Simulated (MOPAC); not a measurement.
# PM7 run of C7H12 (1-methylbicyclo[3.1.0]hexane)

What is the vertical ionisation energy of C7H12 (1-methylbicyclo[3.1.0]hexane) at PM7? 

Program for the calculation: MOPAC 23.2.5.

6 further runs of the same task are left out: 6 set aside as unsound or not needed.

## Step 1: The system as given

C7H12: 19 atoms, total charge 0, spin state singlet. As SMILES, `CC12CCCC1C2`. Geometry: optimised at PM7. 

Some bond lengths: C1–C2 1.497 Å, C2–C3 1.521 Å, C3–C4 1.548 Å, C4–C5 1.549 Å, C2–C6 1.526 Å, C5–C6 1.516 Å, C2–C7 1.519 Å, C6–C7 1.516 Å, C1–H8 1.098 Å, C1–H9 1.098 Å, C1–H10 1.098 Å, C3–H11 1.102 Å, C3–H12 1.103 Å, C4–H13 1.102 Å, C4–H14 1.100 Å, C5–H15 1.102 Å. Some angles: C1–C2–C3 116.4°, C1–C2–C6 123.1°, C1–C2–C7 120.2°, C3–C2–C6 108.6°, C3–C2–C7 116.4°, C6–C2–C7 59.7°, C2–C3–C4 106.4°, C3–C4–C5 107.7°, C4–C5–C6 106.3°, C2–C6–C5 108.9°.

## Step 2: Vibrational wavenumbers at PM7

Input file c7h12.mop:

```
THERMO(298,398,100) FORCE PM7 AUX(PRECISION=9) THREADS=1


C     -1.948415 +1     0.709865 +1     0.636463 +1
C     -0.553870 +1     0.211108 +1     0.419167 +1
C     -0.414403 +1    -1.236422 +1    -0.026297 +1
C      0.903984 +1    -1.320836 +1    -0.832412 +1
C      1.350714 +1     0.125784 +1    -1.158575 +1
C      0.529969 +1     1.037103 +1    -0.267026 +1
C      0.597886 +1     0.784465 +1     1.226032 +1
H     -2.456139 +1     0.135525 +1     1.423198 +1
H     -1.968162 +1     1.764583 +1     0.939460 +1
H     -2.550716 +1     0.624836 +1    -0.278241 +1
H     -0.403849 +1    -1.922607 +1     0.835547 +1
H     -1.273004 +1    -1.533560 +1    -0.652239 +1
H      1.679877 +1    -1.837053 +1    -0.244338 +1
H      0.767274 +1    -1.908313 +1    -1.752296 +1
H      2.431553 +1     0.259218 +1    -0.988965 +1
H      1.168174 +1     0.359721 +1    -2.221528 +1
H      0.356215 +1     2.040744 +1    -0.636679 +1
H      1.357057 +1     0.122278 +1     1.628017 +1
H      0.413171 +1     1.602718 +1     1.912786 +1
```

Launch:

```
$ mopac c7h12.mop
```

c7h12.out:

```text
MOPAC v23.2.5
PM7 CALCULATION RESULTS

 *  PM7        - The PM7 Hamiltonian to be used
 *  FORCE      - FORCE CALCULATION SPECIFIED
 *  THREADS=1  - MULTI-THREADING NOT USED
 *  AUX        - OUTPUT AUXILIARY INFORMATION
 *  THERMO     - THERMODYNAMIC QUANTITIES TO BE CALCULATED
THERMO(298,398,100) FORCE PM7 AUX(PRECISION=9) THREADS=1

   ATOM   CHEMICAL          X               Y               Z
  NUMBER   SYMBOL      (ANGSTROMS)     (ANGSTROMS)     (ANGSTROMS)

     1       C         -1.94841500  *   0.70986500  *   0.63646300  *
     2       C         -0.55387000  *   0.21110800  *   0.41916700  *
     3       C         -0.41440300  *  -1.23642200  *  -0.02629700  *
[... 15 lines of this table left out ...]
    19       H          0.41317100  *   1.60271800  *   1.91278600  *

          CARTESIAN COORDINATES

    NO.       ATOM           X           Y           Z

     1         C         -1.9484      0.7099      0.6365
     2         C         -0.5539      0.2111      0.4192
     3         C         -0.4144     -1.2364     -0.0263
[... 15 lines of this table left out ...]
    19         H          0.4132      1.6027      1.9128

           Empirical Formula: C7 H12  =    19 atoms

      MOLECULAR POINT GROUP   :   C1

      RHF CALCULATION, NO. OF DOUBLY OCCUPIED LEVELS = 20

          HEAT OF FORMATION =       1.434306 KCALS/MOLE

          CARTESIAN COORDINATE DERIVATIVES

   NUMBER  ATOM         X            Y            Z

     1       C      0.003224    -0.002927     0.001497
     2       C     -0.012156     0.040442     0.001778
     3       C     -0.009523    -0.004919    -0.012226
[... 15 lines of this table left out ...]
    19       H     -0.003905    -0.013427    -0.006826

 DIPOLE           X         Y         Z       TOTAL
 POINT-CHG.    -0.148     0.441     0.158     0.492
 HYBRID        -0.009    -0.059    -0.065     0.088
 SUM           -0.158     0.383     0.093     0.424

          GRADIENT NORM =   0.09152

          MOLECULAR WEIGHT =   96.17

          ROTATIONAL CONSTANTS IN CM(-1)

          A =    0.14134511   B =    0.08524488   C =    0.06820045

           PRINCIPAL MOMENTS OF INERTIA IN UNITS OF 10**(-40)*GRAM-CM**2

          A =      198.0454   B =      328.3804   C =      410.4482

          ORIENTATION OF MOLECULE IN FORCE CALCULATION

    NO.       ATOM         X         Y         Z

     1          C      -2.1818   -0.0454   -0.3231
     2          C      -0.6849   -0.0454   -0.3231
     3          C      -0.0080    1.3166   -0.3231
[... 15 lines of this table left out ...]
    19          H      -0.4645   -2.0235   -1.3915

    FIRST DERIVATIVES WILL BE USED IN THE CALCULATION OF SECOND DERIVATIVES

          ESTIMATED TIME TO COMPLETE CALCULATION =        0.89 SECONDS

    FOR POINT-GROUP C1   THERE ARE   1 UNIQUE SYMMETRY FUNCTIONS.

[... 94 lines left out ...]
          HEAT OF FORMATION =       1.434306 KCALS/MOLE
[... 75 lines left out ...]
           MASS-WEIGHTED COORDINATE ANALYSIS (NORMAL COORDINATES)
[... 75 lines left out ...]
 TRANSITION DIPOLE   0.0209         C  4 -- C  5         +16.1% (523.7%)      0.0%
[... 7 lines left out ...]
 TRANSITION DIPOLE   0.0197         C  1 -- H 10         +30.7% (421.8%)      0.5%
[... 7 lines left out ...]
 TRANSITION DIPOLE   0.0852         C  1 -- C  2          +9.3% (217.4%)      0.0%
[... 7 lines left out ...]
 TRANSITION DIPOLE   0.1396         C  1 -- H 10          +9.8% (139.9%)     30.0%
[... 7 lines left out ...]
 TRANSITION DIPOLE   0.2244         C  2 -- C  3         +11.5% (128.5%)      0.0%
[... 7 lines left out ...]
 TRANSITION DIPOLE   0.0828         C  2 -- C  7         +13.1% (124.7%)      0.2%
[... 7 lines left out ...]
 TRANSITION DIPOLE   0.2056         C  2 -- C  3         +10.1% ( 96.7%)      1.3%
[... 7 lines left out ...]
 TRANSITION DIPOLE   0.1963         C  5 -- C  6         +11.4% ( 93.0%)      2.5%
[... 7 lines left out ...]
 TRANSITION DIPOLE   0.1747         C  6 -- C  7          +9.7% ( 64.1%)     95.0%
[... 7 lines left out ...]
 TRANSITION DIPOLE   0.4389         C  4 -- H 13         +15.7% ( 68.6%)      6.2%
[... 7 lines left out ...]
 TRANSITION DIPOLE   0.2100         C  7 -- H 18         +12.6% ( 58.0%)      2.4%
[... 7 lines left out ...]
 TRANSITION DIPOLE   0.2711         C  6 -- C  7          +9.1% ( 51.0%)      1.6%
[... 7 lines left out ...]
 TRANSITION DIPOLE   0.0826         C  3 -- H 11          +7.8% ( 45.3%)     30.3%
[... 7 lines left out ...]
 TRANSITION DIPOLE   0.2924         C  7 -- H 18         +17.3% ( 62.5%)      7.8%
[... 7 lines left out ...]
 TRANSITION DIPOLE   0.2280         C  1 -- H  9         +12.6% ( 59.3%)     18.8%
[... 7 lines left out ...]
 TRANSITION DIPOLE   0.4051         C  3 -- C  4         +12.7% ( 58.8%)     19.7%
[... 7 lines left out ...]
 TRANSITION DIPOLE   0.3801         C  7 -- H 18         +12.9% ( 51.8%)      3.1%
[... 7 lines left out ...]
 TRANSITION DIPOLE   0.3670         C  4 -- C  5          +9.1% ( 44.5%)      0.4%
[... 7 lines left out ...]
 TRANSITION DIPOLE   0.3004         C  1 -- H 10          +8.2% ( 43.3%)     42.6%
[... 7 lines left out ...]
 TRANSITION DIPOLE   0.4470         C  4 -- C  5         +11.0% ( 50.0%)     36.1%
[... 7 lines left out ...]
 TRANSITION DIPOLE   0.4264         C  7 -- H 19          +8.1% ( 39.6%)      0.0%
[... 7 lines left out ...]
 TRANSITION DIPOLE   0.4202         C  4 -- H 14          +9.3% ( 39.3%)      0.7%
[... 7 lines left out ...]
 TRANSITION DIPOLE   0.1094         C  5 -- C  6         +15.3% ( 54.3%)     70.9%
[... 7 lines left out ...]
 TRANSITION DIPOLE   0.3195         C  5 -- C  6         +12.4% ( 44.1%)     97.6%
[... 7 lines left out ...]
 TRANSITION DIPOLE   0.2270         C  3 -- H 11         +13.4% ( 43.3%)      1.2%
[... 7 lines left out ...]
 TRANSITION DIPOLE   0.3776         C  6 -- H 17          +8.4% ( 34.0%)      2.6%
[... 7 lines left out ...]
 TRANSITION DIPOLE   0.0841         C  5 -- H 16         +17.2% ( 43.0%)      4.5%
[... 7 lines left out ...]
 TRANSITION DIPOLE   0.5816         C  1 -- H 10         +28.4% ( 49.5%)      2.6%
[... 7 lines left out ...]
 TRANSITION DIPOLE   0.5049         C  1 -- H 10         +24.6% ( 44.0%)      5.2%
[... 7 lines left out ...]
 TRANSITION DIPOLE   0.3483         C  3 -- H 12          +9.5% ( 43.0%)      0.3%
[... 7 lines left out ...]
 TRANSITION DIPOLE   0.2753         C  3 -- H 12         +12.7% ( 47.0%)      1.3%
[... 7 lines left out ...]
 TRANSITION DIPOLE   0.3208         C  3 -- H 11         +10.2% ( 37.0%)      2.6%
[... 7 lines left out ...]
 TRANSITION DIPOLE   0.3581         C  5 -- H 16         +34.1% ( 53.6%)      1.6%
[... 7 lines left out ...]
 TRANSITION DIPOLE   0.3675         C  3 -- H 12         +20.9% ( 45.5%)      1.0%
[... 7 lines left out ...]
 TRANSITION DIPOLE   0.7701         C  4 -- H 13         +16.2% ( 42.6%)      1.2%
[... 7 lines left out ...]
 TRANSITION DIPOLE   0.6534         C  4 -- H 13         +14.1% ( 41.1%)      0.0%
[... 7 lines left out ...]
 TRANSITION DIPOLE   0.4425         C  7 -- H 19         +29.7% ( 53.6%)      1.8%
[... 7 lines left out ...]
 TRANSITION DIPOLE   0.6498         C  1 -- H 10         +21.5% ( 47.7%)      1.8%
[... 7 lines left out ...]
 TRANSITION DIPOLE   0.5185         C  2 -- C  7         +19.6% ( 69.4%)     95.8%
[... 7 lines left out ...]
 TRANSITION DIPOLE   0.1578         C  4 -- H 14         +22.3% ( 49.1%)     97.9%
[... 5 lines left out ...]
 VIBRATION         41   41A           ATOM PAIR      ENERGY CONTRIBUTION    RADIAL
 FREQUENCY          2675.97         C  1 -- H 10         +36.5% ( 62.4%)     99.6%
 TRANSITION DIPOLE   0.3996         C  3 -- H 12         +11.5% ( 35.0%)     98.4%
 TRAVEL (Ang.)       0.3507         C  5 -- H 16         +10.9% ( 34.1%)     98.2%
 REDUCED MASS        0.2049         C  5 -- H 15         +10.7% ( 33.7%)     98.1%
 EFFECTIVE MASS      1.4423         C  1 -- H  8         +10.4% ( 33.3%)     88.1%
 FORCE CONSTANT      0.8643         C  3 -- H 11         +10.4% ( 33.2%)     97.8%

 VIBRATION         42   42A           ATOM PAIR      ENERGY CONTRIBUTION    RADIAL
 FREQUENCY          2677.73         C  1 -- H  8         +48.0% ( 71.5%)     99.6%
 TRANSITION DIPOLE   0.5453         C  1 -- H 10         +12.3% ( 36.2%)     86.4%
 TRAVEL (Ang.)       0.2960         C  1 -- H  9         +12.2% ( 36.1%)     86.1%
 REDUCED MASS        0.2875         C  5 -- H 16          +6.9% ( 27.0%)     98.3%
 EFFECTIVE MASS      1.4440
 FORCE CONSTANT      1.2144

 VIBRATION         43   43A           ATOM PAIR      ENERGY CONTRIBUTION    RADIAL
 FREQUENCY          2677.78         C  1 -- H  9         +44.6% ( 68.9%)     99.5%
 TRANSITION DIPOLE   0.4143         C  1 -- H 10         +17.3% ( 43.0%)     91.4%
 TRAVEL (Ang.)       0.3082         C  1 -- H  8          +7.7% ( 28.7%)     77.8%
 REDUCED MASS        0.2651         C  5 -- H 16          +7.5% ( 28.3%)     98.3%
 EFFECTIVE MASS      1.4492
 FORCE CONSTANT      1.1200

 VIBRATION         44   44A           ATOM PAIR      ENERGY CONTRIBUTION    RADIAL
 FREQUENCY          2694.85         C  4 -- H 14         +24.2% ( 50.6%)     97.8%
 TRANSITION DIPOLE   0.8595         C  4 -- H 13         +23.9% ( 50.2%)     98.0%
 TRAVEL (Ang.)       0.3658         C  3 -- H 11         +13.5% ( 37.7%)     98.1%
 REDUCED MASS        0.1870         C  5 -- H 15         +12.7% ( 36.7%)     98.2%
 EFFECTIVE MASS      1.4758         C  3 -- H 12         +12.3% ( 36.0%)     98.0%
 FORCE CONSTANT      0.8002         C  5 -- H 16         +11.0% ( 34.1%)     97.9%

 VIBRATION         45   45A           ATOM PAIR      ENERGY CONTRIBUTION    RADIAL
 FREQUENCY          2721.39         C  7 -- H 18         +49.1% ( 72.5%)     98.6%
 TRANSITION DIPOLE   0.5995         C  7 -- H 19         +46.8% ( 70.8%)     98.5%
 TRAVEL (Ang.)       0.2268         C  6 -- H 17          +1.9% ( 14.4%)     99.8%
 REDUCED MASS        0.4818         C  6 -- C  7          +1.0% ( 10.2%)      0.5%
 EFFECTIVE MASS      1.4650
 FORCE CONSTANT      2.1023

 VIBRATION         46   46A           ATOM PAIR      ENERGY CONTRIBUTION    RADIAL
 FREQUENCY          2751.68         C  4 -- H 14         +36.2% ( 59.2%)     97.3%
 TRANSITION DIPOLE   0.5360         C  4 -- H 13         +31.2% ( 55.0%)     96.2%
 TRAVEL (Ang.)       0.3016         C  5 -- H 15         +15.9% ( 39.3%)     97.3%
 REDUCED MASS        0.2694         C  5 -- H 16         +13.9% ( 36.6%)     96.2%
 EFFECTIVE MASS      1.2219
 FORCE CONSTANT      1.2017

 VIBRATION         47   47A           ATOM PAIR      ENERGY CONTRIBUTION    RADIAL
 FREQUENCY          2751.82         C  5 -- H 16         +23.4% ( 47.6%)     96.4%
 TRANSITION DIPOLE   0.5707         C  5 -- H 15         +22.5% ( 46.7%)     96.1%
 TRAVEL (Ang.)       0.3759         C  4 -- H 14         +14.2% ( 37.1%)     96.3%
 REDUCED MASS        0.1734         C  3 -- H 11         +13.7% ( 36.4%)     97.4%
 EFFECTIVE MASS      1.2386         C  4 -- H 13         +13.4% ( 36.0%)     95.7%
 FORCE CONSTANT      0.7738         C  3 -- H 12         +11.7% ( 33.7%)     96.3%

 VIBRATION         48   48A           ATOM PAIR      ENERGY CONTRIBUTION    RADIAL
 FREQUENCY          2753.21         C  3 -- H 11         +36.1% ( 59.2%)     96.5%
 TRANSITION DIPOLE   0.2600         C  3 -- H 12         +35.4% ( 58.6%)     96.3%
 TRAVEL (Ang.)       0.2958         C  5 -- H 16         +11.8% ( 33.8%)     96.3%
 REDUCED MASS        0.2799         C  5 -- H 15         +11.3% ( 33.2%)     96.2%
 EFFECTIVE MASS      1.2586
 FORCE CONSTANT      1.2500

 VIBRATION         49   49A           ATOM PAIR      ENERGY CONTRIBUTION    RADIAL
 FREQUENCY          2775.07         C  6 -- H 17         +88.8% ( 95.2%)    100.0%
 TRANSITION DIPOLE   0.6687         C  7 -- H 19          +3.6% ( 19.1%)     99.8%
 TRAVEL (Ang.)       0.1777         C  1 -- H  8          +1.7% ( 13.3%)     96.2%
 REDUCED MASS        0.7698         C  1 -- H 10          +1.6% ( 12.7%)     95.8%
 EFFECTIVE MASS      1.3541
 FORCE CONSTANT      3.4926

 VIBRATION         50   50A           ATOM PAIR      ENERGY CONTRIBUTION    RADIAL
 FREQUENCY          2782.14         C  1 -- H  9         +32.0% ( 54.5%)     95.8%
 TRANSITION DIPOLE   0.4858         C  1 -- H  8         +30.4% ( 53.1%)     95.4%
 TRAVEL (Ang.)       0.2898         C  1 -- H 10         +30.3% ( 53.0%)     95.4%
 REDUCED MASS        0.2886         C  6 -- H 17          +5.9% ( 23.3%)     99.9%
 EFFECTIVE MASS      1.1515
 FORCE CONSTANT      1.3162

 VIBRATION         51   51A           ATOM PAIR      ENERGY CONTRIBUTION    RADIAL
 FREQUENCY          2792.37         C  7 -- H 18         +48.4% ( 68.6%)     95.8%
 TRANSITION DIPOLE   0.6795         C  7 -- H 19         +47.7% ( 68.1%)     95.7%
 TRAVEL (Ang.)       0.2296         C  6 -- H 17          +1.4% ( 11.7%)     97.4%
 REDUCED MASS        0.4579         C  2 -- C  7          +0.6% (  7.8%)     74.2%
 EFFECTIVE MASS      1.2429
 FORCE CONSTANT      2.1038

      SYMMETRY NUMBER FOR POINT-GROUP C1  =  1

          SYSTEM IS A GROUND STATE

          MOLECULE IS NOT LINEAR

          THERE ARE 51 GENUINE VIBRATIONS IN THIS SYSTEM
          THIS THERMODYNAMICS CALCULATION IS LIMITED TO
          MOLECULES WHICH HAVE NO INTERNAL ROTATIONS

                    CALCULATED THERMODYNAMIC PROPERTIES
                                          *
   TEMP. (K)   PARTITION FUNCTION   H.O.F.    ENTHALPY  HEAT CAPACITY ENTROPY
                                   KCAL/MOL   CAL/MOLE    CAL/K/MOL  CAL/K/MOL

 298.00  VIB.     0.2085D+02                  2592.7293    20.8777    14.7366
         ROT.     0.1843D+06                   888.2803     2.9808    27.0744
         INT.     0.3843D+07                  3481.0096    23.8585    41.8110
[... 13 lines of this table left out ...]
         TOT.                        4.860    8386.6954    39.6574    91.2458

   *: NOTE: HEATS OF FORMATION ARE RELATIVE TO THE
            ELEMENTS IN THEIR STANDARD STATE AT 298K
              (=  Standard Enthalpy of Formation).

            Hvib:  Zero-point energy is not included.
                   frequencies of less than zero cm-1 are not included.
            Hrot = (3/2)RT
            Htra = (3/2)RT + pV = (5/2)RT

            Heat capacity is Cp, not Cv

           FORCE CONSTANT IN CARTESIAN COORDINATES (Millidynes/A)

    ATOM   CHEMICAL       X               Y               Z
   NUMBER   SYMBOL  FORCE CONSTANT  FORCE CONSTANT  FORCE CONSTANT

      1       C        7.429462        6.458133        6.223181
      2       C        9.898599        8.675685        4.234876
      3       C        6.539065        7.320962        6.521863
[... 15 lines of this table left out ...]
     19       H        1.465224        2.802057        1.291192

 *                    *
 * JOB ENDED NORMALLY *
 *                    *

 TOTAL JOB TIME:             0.72 SECONDS

 == MOPAC DONE ==
```

It took 0.74 s on 1 thread of Arm Neoverse N1, shared host.

(Continued in part 2 of 2.)
